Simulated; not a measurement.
**BClFH2N: rigid scan of one bond length**

How does the energy of BClFH2N change as one bond is stretched? Wanted for BClFH2N: a rigid scan of one bond length. SMILES: NB(F)Cl.

Computed with an electronic-structure code, driven from Python. Level of theory: Hartree-Fock/def2-SVP.

### 1 The system

Bond lengths: N1–B2 1.468 Å, B2–F3 1.414 Å, B2–Cl4 1.791 Å, N1–H5 1.037 Å, N1–H6 1.060 Å. Angles: N1–B2–F3 118.8°, N1–B2–Cl4 122.5°, F3–B2–Cl4 118.6°, B2–N1–H5 111.3°, B2–N1–H6 111.0°, H5–N1–H6 107.7°.

No structure file is read: the coordinates are typed or built in the script.

### 2 The script

File bclfh2n.py:

```python
import warnings

import dft
import matplotlib.pyplot as plt
import numpy as np

BASIS = "def2-SVP"
FUNCTIONAL = "HF"

warnings.simplefilter("ignore", dft.DeckWarning)

geometry_ang = [
    ("N", (-0.2466, 0.8366, -0.1099)),
    ("B", (0.0126, -0.6073, -0.0458)),
    ("F", (1.1181, -1.0683, 0.7058)),
    ("Cl", (-0.9811, -1.8042, -0.9327)),
    ("H", (0.5575, 1.345, -0.5215)),
    ("H", (-0.4183, 1.2343, 0.8579)),
]
molecule = dft.Crystal.molecule()
for symbol, xyz in geometry_ang:
    molecule = molecule.atom(symbol, xyz)

symbols = [site.symbol for site in molecule.cartesian_sites]
start = np.array([site.position_ang for site in molecule.cartesian_sites])
axis = (start[1] - start[0]) / np.linalg.norm(start[1] - start[0])
moving = [1, 2, 3]
lengths, energies = [1.292, 1.351, 1.41, 1.468, 1.527, 1.586, 1.645, 1.733], []
for length in lengths:
    xyz = start.copy()
    xyz[moving] += (length - np.linalg.norm(start[1] - start[0])) * axis
    point = dft.Crystal.molecule()
    for symbol, place in zip(symbols, xyz):
        point = point.atom(symbol, place.tolist())
    calc = (
        point.calculation()
        .basis(gaussian=BASIS)
        .functional(FUNCTIONAL)
        .accuracy("medium")
        .scf(lower_state_search="off")
    )
    r = calc.run(threads=1, pin="off").report
    energies.append(r["free_energy_ev"])
    print(f"r = {length:6.3f} A  E = {energies[-1]:.5f} eV  <S^2> = {abs(r['mean_field']['state']['spin_squared']):.3f}")

fit = np.polynomial.Polynomial.fit(lengths, np.array(energies) - min(energies), 4).convert()
roots = [r.real for r in fit.deriv().roots() if abs(r.imag) < 1e-9 and fit.deriv(2)(r.real) > 0]
r_e = min(roots, key=lambda r: abs(r - lengths[int(np.argmin(energies))]))
print(f"minimum of the fit at {r_e:.4f} A, force constant {fit.deriv(2)(r_e):.2f} eV/A^2")
plt.figure(figsize=(4.5, 3))
plt.plot(lengths, np.array(energies) - min(energies), "o-")
plt.xlabel("bond length (A)")
plt.ylabel("E - E(min) (eV)")
plt.tight_layout()
plt.savefig("scan.png", dpi=100)
```

### 3 Launch

Launch:

```bash
> python bclfh2n.py
```

What it wrote:

```text
r =  1.292 A  E = -17389.53766 eV  <S^2> = 0.000
r =  1.351 A  E = -17389.88751 eV  <S^2> = 0.000
r =  1.410 A  E = -17390.02858 eV  <S^2> = 0.000
r =  1.468 A  E = -17390.01712 eV  <S^2> = 0.000
r =  1.527 A  E = -17389.89361 eV  <S^2> = 0.000
r =  1.586 A  E = -17389.68847 eV  <S^2> = 0.000
r =  1.645 A  E = -17389.42547 eV  <S^2> = 0.000
r =  1.733 A  E = -17388.96348 eV  <S^2> = 0.000
minimum of the fit at 1.4331 A, force constant 39.40 eV/A^2
```

Run time: 4.2 s. Hardware: 1 thread of Arm Neoverse V1, shared host; peak memory 0.21 GiB.

### 4 The runs side by side

One row for each of the 8 runs:

| run | distance (Å) | energy from run 3 (eV) | SCF cycles | CPU time (s) |
| --- | --- | --- | --- | --- |
| 1 | 1.29 | 0.4909 | 14 | 0.35 |
| 2 | 1.35 | 0.1411 | 14 | 0.35 |
| 3 | 1.41 | 0.0000 | 14 | 0.34 |
| 4 | 1.47 | 0.0115 | 14 | 0.34 |
| 5 | 1.53 | 0.1350 | 14 | 0.34 |
| 6 | 1.59 | 0.3401 | 14 | 0.34 |
| 7 | 1.65 | 0.6031 | 14 | 0.34 |
| 8 | 1.73 | 1.0651 | 14 | 0.34 |

### 5 Results

| quantity | value |
| --- | --- |
| bond length at the fit's minimum | 1.4331 Å |
| runs compared | 8 |
| range of energy | 1.065 eV |
| lowest point, distance (Å) | 1.41 |

In words: The lowest point, at 1.41, lies inside the range. The ends stand 0.491 and 1.07 eV above it. The distance scanned is the script's pair 0, 1. Reading the output:
- The rest of the molecule is held rigid at a force-field or estimated start geometry, and the basis set is modest; single-reference methods fail as a bond breaks.
- The orbitals are restricted, so S² is zero by construction.
